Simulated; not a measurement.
# ZrTiSi4: properties of a relaxed candidate, part 3 of 3

The task, for ZrTiSi4: see whether it has a gap, which orbitals make up the states near it and how charge is shared, tighten the relaxation, test it by its phonons and get its elastic tensor.

DFT PBE, scalar-relativistic, plane waves, PAW.

### Step 7. Phonons at the zone centre

input.yaml reads:

```yaml
crystal:
  lattice:
    - [3.6282570651, 0.0, 0.0]
    - [0.0, 1.8134270194, 7.1153876091]
    - [0.0, -1.8134270194, 7.1153876091]
  atoms:
    - { symbol: Zr, position: [0.5, 0.1061750941, 0.1061750941] }
    - { symbol: Ti, position: [0.0, 0.8971244931, 0.8971244931] }
    - { symbol: Si, position: [0.0, 0.5471141957, 0.5471141957] }
    - { symbol: Si, position: [0.5, 0.4356102242, 0.4356102242] }
    - { symbol: Si, position: [0.0, 0.2569775014, 0.2569775014] }
    - { symbol: Si, position: [0.5, 0.7569984917, 0.7569984917] }
basis:
  ecutwfc: 420
kpoints:
  mp_grid: { grid: [10, 10, 10] }
hamiltonian:
  xc: pbe
scf:
  occupations: { method: fermi_dirac, width: 0.15 }
output:
  eigenvalues: true
phonons:
  method: dfpt
  eigenvectors: true
```

Run with:

```
$ dft run input.yaml --threads 1 --pin off --max-ram 2560MiB --backend cpu --events-out ev --progress --plain --runs-dir out
```

The log of the run:

```text
Warning: RAYON_NUM_THREADS=1 ignored (pool sized by the plan → 1); use --threads N
band count auto-derived: 27 (N_el = 40.0; filled up to band 20; 26 by the electrons, moments and atoms)
zone centre: on kpoints.mp_grid the ground state, and the responses unless they are solved on pairs of k-points, stand on 186 of the mesh's 1000 k-points, reduced under 4 symmetry operations, with k and −k counted as one. Each operation leaves every solved displacement unchanged or reverses it
[... 10 set-up lines as earlier in the session ...]
Crystal: 6 atoms, lattice volume = 93.633 Å³
Basis set: ecut = 420 eV, 1813 PW (Γ), exchange–correlation on 50×100×100 points (8 copies of the dense FFT grid, shifted against one another)
Bands: 27, of which v1, the nominal top of the filled ones, is band 20 counted from 1 (19 counted from 0)
[... 1 set-up line as earlier in the session ...]
k-points: 186 of 1000 (time reversal used)
[... 10 set-up lines as earlier in the session ...]
SCF iter   1: F=—  HF=-9230.442558 eV  |F-HF|=—  |Δ(HF+E_count)|=         —  Δρ=4.34e-3  dr2=5.79e-2  ethr=1.77e-3  ⟨swp⟩=6.0  Hψ=24934  notcnv=0
preconditioner: auto → Kerker (q_TF=auto, 2.368 Å⁻¹)  [metal: Δε(μ)=0.010 eV  Ē_g=6.613 eV  σ=0.150 eV  W_gap=0.02  n_scr=18 (ndim 8)  ℏωp=18.8 eV  f_vac=0.000  D(μ)=1.65/eV (n_scr^D=10)]
SCF iter   2: F=—  HF=-9230.437953 eV  |F-HF|=—  |Δ(HF+E_count)|=   4.60e-3  Δρ=2.29e-3  dr2=1.96e-2  ethr=1.45e-4  ⟨swp⟩=1.0  Hψ=6511  notcnv=0
SCF iter   3: F=—  HF=-9230.436017 eV  |F-HF|=—  |Δ(HF+E_count)|=   1.94e-3  Δρ=3.18e-4  dr2=3.79e-4  ethr=4.90e-5  ⟨swp⟩=2.0  Hψ=5692  notcnv=0
SCF iter   4: F=—  HF=-9230.435960 eV  |F-HF|=—  |Δ(HF+E_count)|=   5.69e-5  Δρ=9.88e-5  dr2=2.37e-5  ethr=9.46e-7  ⟨swp⟩=2.1  Hψ=6539  notcnv=0
SCF iter   5: F=—  HF=-9230.435958 eV  |F-HF|=—  |Δ(HF+E_count)|=   2.21e-6  Δρ=2.75e-5  dr2=1.10e-6  ethr=5.92e-8  ⟨swp⟩=2.2  Hψ=7127  notcnv=0
SCF iter   6: F=—  HF=-9230.435958 eV  |F-HF|=—  |Δ(HF+E_count)|=   6.68e-7  Δρ=4.62e-6  dr2=2.26e-8  ethr=2.74e-9  ⟨swp⟩=2.3  Hψ=8122  notcnv=0
SCF iter   7: F=—  HF=-9230.435958 eV  |F-HF|=—  |Δ(HF+E_count)|=   1.46e-9  Δρ=8.18e-7  dr2=6.65e-10  ethr=5.66e-11  ⟨swp⟩=2.5  Hψ=8268  notcnv=0
SCF iter   8: F=—  HF=-9230.435958 eV  |F-HF|=—  |Δ(HF+E_count)|=  4.00e-11  Δρ=1.71e-7  dr2=2.42e-11  ethr=1.66e-12  ⟨swp⟩=2.6  Hψ=8277  notcnv=0
SCF iter   9: F=-9230.435958 eV  HF=-9230.435958 eV  |F-HF|=1.82e-12  |Δ(HF+E_count)|=  1.82e-12  Δρ=4.22e-8  dr2=1.41e-12  ethr=1.00e-12  ⟨swp⟩=5.3  Hψ=20459  notcnv=0
the search or the solves at the SCF's close seem to have found levels that the self-consistency loop had missed (the run counts 1). By its estimate they hold 1.03e-12 electrons. The energies and the density leave them out; if the run goes on with those levels, later outputs use occupations computed again with them
SCF 1 converged in 9 iterations: F = -9230.435958 eV  dr2 = 1.41e-12
DFPT response loops at Γ: preconditioner auto → Kerker (q_TF=auto, 2.368 Å⁻¹) (partly filled bands, converged f_vac=0.000); β = 1.00, the filter's whole step (`scf.mixing.beta` (0.50) is not read by the response loops under this deck's `scf.mixing.preconditioner`; to damp them name `kerker` or `kerker_dos`, under which they read `scf.mixing.beta`, and type it under 1.00, their step now; both keys bind the ground state too); Broyden in place of MSR1
SCF converged after 9 iterations
Free energy (F): -9230.435958 eV
Harris-Foulkes:  -9230.435958 eV  (|F-HF|=1.82e-12)
Internal energy: -9230.307485 eV  (E = F + TS)
E sigma→0 (E₀):  -9230.371721 eV
Entropy (-TS):   -0.128473 eV (-21.412 meV/atom)
Fermi energy:    12.615705 eV
--- Per-component energies (eV) ---
  E_band       = -179.888685
  E_kinetic    = 776.976166
  E_local      = -1821.113226  (includes V_loc(G=0)·N_el)
  E_nonlocal   = 189.921950
  E_hartree    = 722.011308
  E_xc         = -486.102956
  E_vxc        = -508.406316  (∫ρ·V_xc dr)
  E_paw        = -6052.627489  (= ΣΔE_a)
  E_vpaw       = -261.290031  (= ΣTr[D̂ρ^β])
  E_aug_tail   = 0.000166  (compensation charges beyond the density's cutoff)
  E_ewald      = -2559.373405
  E_smearing   = -0.128473  (= −TS)
  E_closure    = 0.000000  (closes the sum)
  Σ components = -9230.435958   (vs F -9230.435958, Δ=0.00e0)
--- Band table (eV; the first three rows and the last of 186) ---
  k-point 0: bands = ["-44.2957", "-36.0050", "-20.6260", "-20.5926", "-20.5727", "-14.1881", "-14.0678", "-14.0401", "0.0775", "2.0488", "4.5639", "9.1745", "9.6948", "9.7614", "9.7623", "10.1450", "10.3651", "10.4869", "10.5860", "12.9434", "13.1023", "13.7326", "13.9628", "14.2397", "14.2963", "14.8578", "15.3852"]
  k-point 1: bands = ["-44.2954", "-36.0039", "-20.6312", "-20.5920", "-20.5722", "-14.1852", "-14.0885", "-14.0381", "0.1982", "2.0821", "4.7165", "8.3903", "9.4824", "9.7842", "9.8485", "10.0279", "10.0624", "10.7987", "10.9178", "13.0461", "13.1272", "13.6926", "13.8814", "13.9094", "14.4956", "14.6931", "15.5680"]
  k-point 2: bands = ["-44.2946", "-36.0009", "-20.6448", "-20.5903", "-20.5710", "-14.1780", "-14.1422", "-14.0329", "0.5498", "2.1890", "5.1346", "7.0514", "8.6956", "9.7815", "9.8302", "10.0861", "10.2082", "10.9600", "11.2414", "12.5726", "13.1585", "13.4556", "13.6872", "14.0246", "14.3252", "15.0347", "15.6430"]
  k-point 185: bands = ["-44.2929", "-35.9935", "-20.6237", "-20.6214", "-20.5869", "-14.2453", "-14.1610", "-14.0475", "3.0359", "3.1685", "3.7513", "3.8217", "8.7178", "9.0716", "9.5816", "9.6983", "10.4932", "10.6664", "11.6883", "11.9022", "12.7763", "12.9735", "14.1491", "14.8280", "15.1517", "15.3122", "15.5737"]
--- Phonons (Γ-DFPT): 18 representative perturbations + reference, on 186 of 1000 k-points (Σ response iterations 54) ---
  k mesh reduced under 4 symmetry operations, with k and −k counted as one. Each operation leaves every solved displacement unchanged or reverses it
  ASR residual: 1.161e-3 → 0.000e0 eV/Å²; symmetrization residual: 6.051e-6 eV/Å²
  ASR residual per site (eV/Å²): 2.95e-4 1.16e-3 1.07e-5 9.11e-6 1.32e-5 1.40e-5
  Γ frequencies (cm⁻¹): 0.00 0.00 0.00 164.73 177.28 185.02 192.76 209.50 250.48 275.28 296.93 300.98 318.81 329.63 337.02 339.56 352.28 439.58
  non-analytic LO–TO correction: not included (Born effective charges unavailable; polar crystals: no LO–TO splitting at Γ)
```

Wall time 22 min (1 thread of Intel Xeon Platinum 8259CL at 2.50GHz (Skylake/Cascade Lake), shared host); peak memory 1.9 GiB.

Optical levels at the zone centre, without the three acoustic modes (i: imaginary):

| cm⁻¹ | THz | modes |
| --- | --- | --- |
| 165 | 4.94 | 1 |
| 177 | 5.31 | 1 |
| 185 | 5.55 | 1 |
| 193 | 5.78 | 1 |
| 210 | 6.28 | 1 |
| 250 | 7.51 | 1 |
| 275 | 8.25 | 1 |
| 297 | 8.90 | 1 |
| 301 | 9.02 | 1 |
| 319 | 9.56 | 1 |
| 330 | 9.88 | 1 |
| 337 | 10.10 | 1 |
| 340 | 10.18 | 1 |
| 352 | 10.56 | 1 |
| 440 | 13.18 | 1 |

Displacements in the lowest optical mode (165 cm⁻¹), eigenvector over the root of the mass, scaled so that the longest move is 1.

| atom | x | y | z |
| --- | --- | --- | --- |
| Zr1 | 0.00 | 0.85 | 0.00 |
| Ti2 | 0.00 | -0.97 | 0.00 |
| Si3 | 0.00 | 0.73 | 0.00 |
| Si4 | 0.00 | -1.00 | 0.00 |
| Si5 | 0.00 | -0.60 | 0.00 |
| Si6 | 0.00 | -0.24 | 0.00 |

Displacements in the highest mode (440 cm⁻¹), eigenvector over the root of the mass, scaled so that the longest move is 1.

| atom | x | y | z |
| --- | --- | --- | --- |
| Zr1 | 0.15 | 0.00 | 0.00 |
| Ti2 | -0.21 | 0.00 | 0.00 |
| Si3 | -1.00 | 0.00 | 0.00 |
| Si4 | 0.87 | 0.00 | 0.00 |
| Si5 | 0.03 | 0.00 | 0.00 |
| Si6 | -0.02 | 0.00 | 0.00 |

### Step 8. Strained cells: the elastic tensor

input.yaml, as its differences from that of step 7:

```diff
@@ -21,5 +21,8 @@
 output:
+  forces: true
+  stress: true
   eigenvalues: true
-phonons:
-  method: dfpt
-  eigenvectors: true
+elastic:
+  mode: relaxed_ion
+  amplitude: 0.005
+  stencil: two_point
```

Run with:

```
$ dft run input.yaml --threads 1 --pin off --max-ram 2560MiB --backend cpu --events-out ev --progress --plain --runs-dir out
```

The log of the run:

```text
Warning: RAYON_NUM_THREADS=1 ignored (pool sized by the plan → 1); use --threads N
band count auto-derived: 29 (N_el = 40.0; filled up to band 20; 26 by the electrons, moments and atoms)
[... 10 set-up lines as earlier in the session ...]
Crystal: 6 atoms, lattice volume = 93.633 Å³
Basis set: ecut = 420 eV, 1813 PW (Γ), exchange–correlation on 50×100×100 points (8 copies of the dense FFT grid, shifted against one another)
Bands: 29, of which v1, the nominal top of the filled ones, is band 20 counted from 1 (19 counted from 0)
[... 2 set-up lines as earlier in the session ...]
k-points: 186 of 1000 (time reversal used)
[... 10 set-up lines as earlier in the session ...]
SCF iter   1: F=—  HF=-9230.442517 eV  |F-HF|=—  |Δ(HF+E_count)|=         —  Δρ=4.34e-3  dr2=5.79e-2  ethr=1.77e-3  ⟨swp⟩=6.0  Hψ=26680  notcnv=0
preconditioner: auto → Kerker (q_TF=auto, 2.368 Å⁻¹)  [metal: Δε(μ)=0.010 eV  Ē_g=7.024 eV  σ=0.150 eV  W_gap=0.02  n_scr=18 (ndim 8)  ℏωp=18.8 eV  f_vac=0.000  D(μ)=1.65/eV (n_scr^D=10)]
SCF iter   2: F=—  HF=-9230.438150 eV  |F-HF|=—  |Δ(HF+E_count)|=   4.37e-3  Δρ=2.34e-3  dr2=2.09e-2  ethr=1.45e-4  ⟨swp⟩=1.0  Hψ=6882  notcnv=0
SCF iter   3: F=—  HF=-9230.436010 eV  |F-HF|=—  |Δ(HF+E_count)|=   2.14e-3  Δρ=2.98e-4  dr2=3.64e-4  ethr=5.22e-5  ⟨swp⟩=2.0  Hψ=5857  notcnv=0
SCF iter   4: F=—  HF=-9230.435961 eV  |F-HF|=—  |Δ(HF+E_count)|=   4.91e-5  Δρ=9.62e-5  dr2=1.89e-5  ethr=9.09e-7  ⟨swp⟩=2.2  Hψ=6869  notcnv=0
SCF iter   5: F=—  HF=-9230.435957 eV  |F-HF|=—  |Δ(HF+E_count)|=   3.67e-6  Δρ=2.54e-5  dr2=1.01e-6  ethr=4.73e-8  ⟨swp⟩=2.3  Hψ=7572  notcnv=0
SCF iter   6: F=—  HF=-9230.435958 eV  |F-HF|=—  |Δ(HF+E_count)|=   1.25e-6  Δρ=4.43e-6  dr2=2.26e-8  ethr=2.52e-9  ⟨swp⟩=2.4  Hψ=8403  notcnv=0
SCF iter   7: F=—  HF=-9230.435958 eV  |F-HF|=—  |Δ(HF+E_count)|=  8.48e-10  Δρ=9.15e-7  dr2=8.44e-10  ethr=5.65e-11  ⟨swp⟩=2.4  Hψ=8867  notcnv=0
SCF iter   8: F=—  HF=-9230.435958 eV  |F-HF|=—  |Δ(HF+E_count)|=  3.64e-12  Δρ=2.34e-7  dr2=3.68e-11  ethr=2.11e-12  ⟨swp⟩=2.6  Hψ=9142  notcnv=0
SCF iter   9: F=—  HF=-9230.435958 eV  |F-HF|=—  |Δ(HF+E_count)|=  5.46e-12  Δρ=5.56e-8  dr2=2.49e-12  ethr=9.19e-14 (applied; sched 1.00e-12)  ⟨swp⟩=2.6  Hψ=8931  notcnv=0
SCF iter  10: F=—  HF=-9230.435958 eV  |F-HF|=—  |Δ(HF+E_count)|=    0.00e0  Δρ=1.06e-8  dr2=1.24e-13  ethr=6.23e-15 (applied; sched 1.00e-12)  ⟨swp⟩=2.8  Hψ=9591  notcnv=0
SCF iter  11: F=-9230.435958 eV  HF=-9230.435958 eV  |F-HF|=1.82e-12  |Δ(HF+E_count)|=    0.00e0  Δρ=2.24e-9  dr2=6.35e-15  ethr=1.00e-12  ⟨swp⟩=4.0  Hψ=14510  notcnv=0
SCF 1 converged in 11 iterations: F = -9230.435958 eV  dr2 = 6.35e-15
relax step   1: F+E_penalty+E_count = -9230.43595821 eV  Δ(F+E_penalty+E_count) = +0.000e0 eV  max|allowed force component| = 6.782e-4 eV/Å  Δτ_max = 0.0000 Å  (11 SCF iters, accepted)
[... 2 set-up lines as earlier in the session ...]
iter 1 solved again at ethr=2.31e-7 eV; its pass at ethr=3.10e-3 eV (dr2=9.23e-5 eV) is discarded
SCF iter   1: F=—  HF=-9230.435969 eV  |F-HF|=—  |Δ(HF+E_count)|=         —  Δρ=5.64e-5  dr2=1.25e-5  ethr=2.31e-7  ⟨swp⟩=2.8  Hψ=39138  notcnv=0
preconditioner: auto → Kerker (q_TF=auto, 2.368 Å⁻¹)  [metal: Δε(μ)=0.005 eV  Ē_g=7.049 eV  σ=0.150 eV  W_gap=0.01  n_scr=18 (ndim 8)  ℏωp=18.8 eV  f_vac=0.000  D(μ)=1.66/eV (n_scr^D=10)]
SCF iter   2: F=—  HF=-9230.435965 eV  |F-HF|=—  |Δ(HF+E_count)|=   4.23e-6  Δρ=2.76e-5  dr2=4.66e-6  ethr=3.13e-8  ⟨swp⟩=1.0  Hψ=5394  notcnv=0
SCF iter   3: F=—  HF=-9230.435962 eV  |F-HF|=—  |Δ(HF+E_count)|=   2.67e-6  Δρ=4.78e-6  dr2=1.63e-7  ethr=1.16e-8  ⟨swp⟩=2.1  Hψ=6270  notcnv=0
SCF iter   4: F=—  HF=-9230.435958 eV  |F-HF|=—  |Δ(HF+E_count)|=   3.61e-6  Δρ=1.82e-6  dr2=5.68e-9  ethr=4.08e-10  ⟨swp⟩=2.0  Hψ=6567  notcnv=0
SCF iter   5: F=—  HF=-9230.435958 eV  |F-HF|=—  |Δ(HF+E_count)|=  6.58e-10  Δρ=3.72e-7  dr2=1.46e-10  ethr=1.42e-11  ⟨swp⟩=2.1  Hψ=7263  notcnv=0
SCF iter   6: F=—  HF=-9230.435958 eV  |F-HF|=—  |Δ(HF+E_count)|=  1.82e-11  Δρ=9.35e-8  dr2=1.30e-11  ethr=3.65e-13 (applied; sched 1.00e-12)  ⟨swp⟩=2.3  Hψ=8871  notcnv=0
SCF iter   7: F=—  HF=-9230.435958 eV  |F-HF|=—  |Δ(HF+E_count)|=  1.82e-12  Δρ=1.98e-8  dr2=4.85e-13  ethr=3.24e-14 (applied; sched 1.00e-12)  ⟨swp⟩=2.5  Hψ=8489  notcnv=0
SCF iter   8: F=-9230.435958 eV  HF=-9230.435958 eV  |F-HF|=1.82e-12  |Δ(HF+E_count)|=  1.82e-12  Δρ=4.18e-9  dr2=2.46e-14  ethr=1.00e-12  ⟨swp⟩=4.0  Hψ=16035  notcnv=0
SCF 2 converged in 8 iterations: F = -9230.435958 eV  dr2 = 2.46e-14
relax step   2: F+E_penalty+E_count = -9230.43595828 eV  Δ(F+E_penalty+E_count) = -7.190e-8 eV  max|allowed force component| = 1.951e-4 eV/Å  Δτ_max = 0.0001 Å  (8 SCF iters, accepted)
[... 1 set-up line as earlier in the session ...]
iter 1 solved again at ethr=5.97e-11 eV; its pass at ethr=3.10e-3 eV (dr2=2.39e-8 eV) is discarded
SCF iter   1: F=—  HF=-9230.435961 eV  |F-HF|=—  |Δ(HF+E_count)|=         —  Δρ=2.82e-6  dr2=2.57e-8  ethr=5.97e-11  ⟨swp⟩=2.0  Hψ=25187  notcnv=0
SCF iter   2: F=—  HF=-9230.435958 eV  |F-HF|=—  |Δ(HF+E_count)|=   2.95e-6  Δρ=1.50e-6  dr2=1.12e-8  ethr=5.97e-11  ⟨swp⟩=2.0  Hψ=9504  notcnv=0
SCF iter   3: F=—  HF=-9230.435958 eV  |F-HF|=—  |Δ(HF+E_count)|=   1.37e-9  Δρ=4.20e-7  dr2=1.29e-9  ethr=2.80e-11  ⟨swp⟩=1.1  Hψ=5421  notcnv=0
SCF iter   4: F=—  HF=-9230.435958 eV  |F-HF|=—  |Δ(HF+E_count)|=  2.31e-10  Δρ=3.07e-7  dr2=7.40e-11  ethr=3.23e-12  ⟨swp⟩=1.9  Hψ=5996  notcnv=0
SCF iter   5: F=—  HF=-9230.435958 eV  |F-HF|=—  |Δ(HF+E_count)|=  9.09e-12  Δρ=8.70e-8  dr2=6.18e-12  ethr=1.85e-13 (applied; sched 1.00e-12)  ⟨swp⟩=2.1  Hψ=6873  notcnv=0
SCF iter   6: F=—  HF=-9230.435958 eV  |F-HF|=—  |Δ(HF+E_count)|=    0.00e0  Δρ=2.14e-8  dr2=3.60e-13  ethr=1.55e-14 (applied; sched 1.00e-12)  ⟨swp⟩=2.2  Hψ=6908  notcnv=0
SCF iter   7: F=-9230.435958 eV  HF=-9230.435958 eV  |F-HF|=1.82e-12  |Δ(HF+E_count)|=    0.00e0  Δρ=7.09e-9  dr2=2.75e-14  ethr=1.00e-12  ⟨swp⟩=4.0  Hψ=15810  notcnv=0
SCF 3 converged in 7 iterations: F = -9230.435958 eV  dr2 = 2.75e-14
relax step   3: F+E_penalty+E_count = -9230.43595828 eV  Δ(F+E_penalty+E_count) = -2.268e-9 eV  max|allowed force component| = 2.078e-4 eV/Å  Δτ_max = 0.0000 Å  (7 SCF iters, accepted)
[... from here on, the SCF cycles and remarks between the steps are left out ...]
relax step   4: F+E_penalty+E_count = -9230.43595828 eV  Δ(F+E_penalty+E_count) = -1.279e-9 eV  max|allowed force component| = 8.995e-5 eV/Å  Δτ_max = 0.0000 Å  (11 SCF iters, accepted)
relax step   5: F+E_penalty+E_count = -9230.43595828 eV  Δ(F+E_penalty+E_count) = -8.931e-10 eV  max|allowed force component| = 1.577e-5 eV/Å  Δτ_max = 0.0000 Å  (10 SCF iters, accepted)
relax step   1: F+E_penalty+E_count = -9230.43384636 eV  Δ(F+E_penalty+E_count) = +0.000e0 eV  max|allowed force component| = 2.028e-2 eV/Å  Δτ_max = 0.0000 Å  (11 SCF iters, accepted)
relax step   2: F+E_penalty+E_count = -9230.43390113 eV  Δ(F+E_penalty+E_count) = -5.477e-5 eV  max|allowed force component| = 4.690e-3 eV/Å  Δτ_max = 0.0026 Å  (8 SCF iters, accepted)
relax step   3: F+E_penalty+E_count = -9230.43390244 eV  Δ(F+E_penalty+E_count) = -1.307e-6 eV  max|allowed force component| = 1.050e-3 eV/Å  Δτ_max = 0.0003 Å  (7 SCF iters, accepted)
relax step   4: F+E_penalty+E_count = -9230.43390253 eV  Δ(F+E_penalty+E_count) = -9.723e-8 eV  max|allowed force component| = 1.375e-4 eV/Å  Δτ_max = 0.0001 Å  (7 SCF iters, accepted)
relax step   5: F+E_penalty+E_count = -9230.43390253 eV  Δ(F+E_penalty+E_count) = -1.850e-9 eV  max|allowed force component| = 5.785e-6 eV/Å  Δτ_max = 0.0000 Å  (10 SCF iters, accepted)
relax step   1: F+E_penalty+E_count = -9230.43388097 eV  Δ(F+E_penalty+E_count) = +0.000e0 eV  max|allowed force component| = 1.907e-2 eV/Å  Δτ_max = 0.0000 Å  (11 SCF iters, accepted)
relax step   2: F+E_penalty+E_count = -9230.43393224 eV  Δ(F+E_penalty+E_count) = -5.127e-5 eV  max|allowed force component| = 3.182e-3 eV/Å  Δτ_max = 0.0025 Å  (8 SCF iters, accepted)
relax step   3: F+E_penalty+E_count = -9230.43393249 eV  Δ(F+E_penalty+E_count) = -2.556e-7 eV  max|allowed force component| = 2.360e-3 eV/Å  Δτ_max = 0.0003 Å  (8 SCF iters, accepted)
relax step   4: F+E_penalty+E_count = -9230.43393276 eV  Δ(F+E_penalty+E_count) = -2.709e-7 eV  max|allowed force component| = 2.264e-5 eV/Å  Δτ_max = 0.0001 Å  (7 SCF iters, accepted)
relax step   1: F+E_penalty+E_count = -9230.43411609 eV  Δ(F+E_penalty+E_count) = +0.000e0 eV  max|allowed force component| = 2.321e-2 eV/Å  Δτ_max = 0.0000 Å  (11 SCF iters, accepted)
iter 1 solved again at ethr=1.27e-7 eV; its pass at ethr=3.10e-3 eV (dr2=5.09e-5 eV) is discarded
SCF iter   1: F=—  HF=-9230.434198 eV  |F-HF|=—  |Δ(HF+E_count)|=         —  Δρ=1.35e-4  dr2=5.18e-5  ethr=1.27e-7  ⟨swp⟩=2.1  Hψ=23360  notcnv=0
preconditioner: auto → Kerker (q_TF=auto, 2.370 Å⁻¹)  [metal: Δε(μ)=0.009 eV  Ē_g=7.077 eV  σ=0.150 eV  W_gap=0.02  n_scr=18 (ndim 8)  ℏωp=18.8 eV  f_vac=0.000  D(μ)=1.64/eV (n_scr^D=6)]
SCF iter   2: F=—  HF=-9230.434190 eV  |F-HF|=—  |Δ(HF+E_count)|=   7.93e-6  Δρ=8.10e-5  dr2=2.05e-5  ethr=1.27e-7  ⟨swp⟩=1.0  Hψ=5394  notcnv=0
SCF iter   3: F=—  HF=-9230.434187 eV  |F-HF|=—  |Δ(HF+E_count)|=   3.43e-6  Δρ=9.10e-6  dr2=2.51e-7  ethr=5.12e-8  ⟨swp⟩=2.1  Hψ=6354  notcnv=0
SCF iter   4: F=—  HF=-9230.434180 eV  |F-HF|=—  |Δ(HF+E_count)|=   6.36e-6  Δρ=2.24e-6  dr2=1.10e-8  ethr=6.28e-10  ⟨swp⟩=2.0  Hψ=7229  notcnv=0
SCF iter   5: F=—  HF=-9230.434180 eV  |F-HF|=—  |Δ(HF+E_count)|=   1.70e-9  Δρ=5.04e-7  dr2=2.82e-10  ethr=2.74e-11  ⟨swp⟩=2.2  Hψ=7205  notcnv=0
SCF iter   6: F=—  HF=-9230.434180 eV  |F-HF|=—  |Δ(HF+E_count)|=  2.73e-11  Δρ=1.66e-7  dr2=2.85e-11  ethr=7.05e-13 (applied; sched 1.00e-12)  ⟨swp⟩=2.4  Hψ=9245  notcnv=0
SCF iter   7: F=—  HF=-9230.434180 eV  |F-HF|=—  |Δ(HF+E_count)|=    0.00e0  Δρ=4.90e-8  dr2=2.33e-12  ethr=7.11e-14 (applied; sched 1.00e-12)  ⟨swp⟩=2.8  Hψ=9527  notcnv=0
SCF iter   8: F=—  HF=-9230.434180 eV  |F-HF|=—  |Δ(HF+E_count)|=    0.00e0  Δρ=8.89e-9  dr2=1.13e-13  ethr=5.82e-15 (applied; sched 1.00e-12)  ⟨swp⟩=2.1  Hψ=8705  notcnv=0
SCF iter   9: F=-9230.434180 eV  HF=-9230.434180 eV  |F-HF|=1.82e-12  |Δ(HF+E_count)|=  1.82e-12  Δρ=2.45e-9  dr2=7.34e-15  ethr=1.00e-12  ⟨swp⟩=3.9  Hψ=14499  notcnv=0
SCF 19 converged in 9 iterations: F = -9230.434180 eV  dr2 = 7.34e-15
relax step   2: F+E_penalty+E_count = -9230.43418022 eV  Δ(F+E_penalty+E_count) = -6.413e-5 eV  max|allowed force component| = 1.722e-3 eV/Å  Δτ_max = 0.0023 Å  (9 SCF iters, accepted)
SCF iter   1: F=—  HF=-9230.434183 eV  |F-HF|=—  |Δ(HF+E_count)|=         —  Δρ=9.61e-6  dr2=3.11e-7  ethr=5.07e-9  ⟨swp⟩=7.2  Hψ=22923  notcnv=0
preconditioner: auto → Kerker (q_TF=auto, 2.370 Å⁻¹)  [metal: Δε(μ)=0.008 eV  Ē_g=7.076 eV  σ=0.150 eV  W_gap=0.01  n_scr=18 (ndim 8)  ℏωp=18.8 eV  f_vac=0.000  D(μ)=1.64/eV (n_scr^D=6)]
Step cancelled. What follows is not a result of the run: it is the report of the last solve that finished, which converged after 9 SCF iterations.
Free energy (F): -9230.434180 eV
Harris-Foulkes:  -9230.434180 eV  (|F-HF|=1.82e-12)
Internal energy: -9230.307213 eV  (E = F + TS)
E sigma→0 (E₀):  -9230.370696 eV
Entropy (-TS):   -0.126968 eV (-21.161 meV/atom)
Fermi energy:    12.689150 eV
--- Per-component energies (eV) ---
  E_band       = -177.020835
  E_kinetic    = 777.741649
  E_local      = -1816.355231  (includes V_loc(G=0)·N_el)
  E_nonlocal   = 190.031051
  E_hartree    = 720.866597
  E_xc         = -486.394780
  E_vxc        = -508.795992  (∫ρ·V_xc dr)
  E_paw        = -6052.702070  (= ΣΔE_a)
  E_vpaw       = -261.375672  (= ΣTr[D̂ρ^β])
  E_aug_tail   = 0.000167  (compensation charges beyond the density's cutoff)
  E_ewald      = -2563.494595
  E_smearing   = -0.126968  (= −TS)
  E_closure    = 0.000000  (closes the sum)
  Σ components = -9230.434180   (vs F -9230.434180, Δ=0.00e0)
--- Forces (eV/Å), atoms counted from 1 ---
  atom   1  Zr     0.00000000     0.00000000     0.00129528
  atom   2  Ti     0.00000000     0.00000000     0.00013830
  atom   3  Si     0.00000000     0.00000000     0.00053115
  atom   4  Si     0.00000000     0.00000000    -0.00172156
  atom   5  Si     0.00000000     0.00000000    -0.00001204
  atom   6  Si     0.00000000     0.00000000    -0.00023114
  max |Σ_I F_I| component: 4.91e-9 eV/Å
End of that report.
Error: SIGTERM received: cancelled by the caller after 1 completed SCF iterations
```

It took 20 min on 1 thread of Intel Xeon Platinum 8259CL at 2.50GHz (Skylake/Cascade Lake), shared host.

It was stopped at the time limit.

### Step 9. Outcome

What follows sums up all 3 parts.

| quantity | value |
| --- | --- |
| gap | none (metal) |
| states at the Fermi level | 1.16 per eV per cell |
| Bader charges | Zr +1.29, Ti +1.18, Si -0.86 to -0.47 e |
| optical modes at Γ | 165 to 440 cm⁻¹ |

There is no gap at this level. Of the projected weight within 0.25 eV of the Fermi level, the largest part is Ti 3d (45 %) and Zr 4d (26 %). Bader charges reach 1.3 e, so charge transfer in this metal is strong. No zone-centre mode is imaginary. That tests stability at Γ alone. In a metal such response values depend on mesh and smearing, which were not converged here.
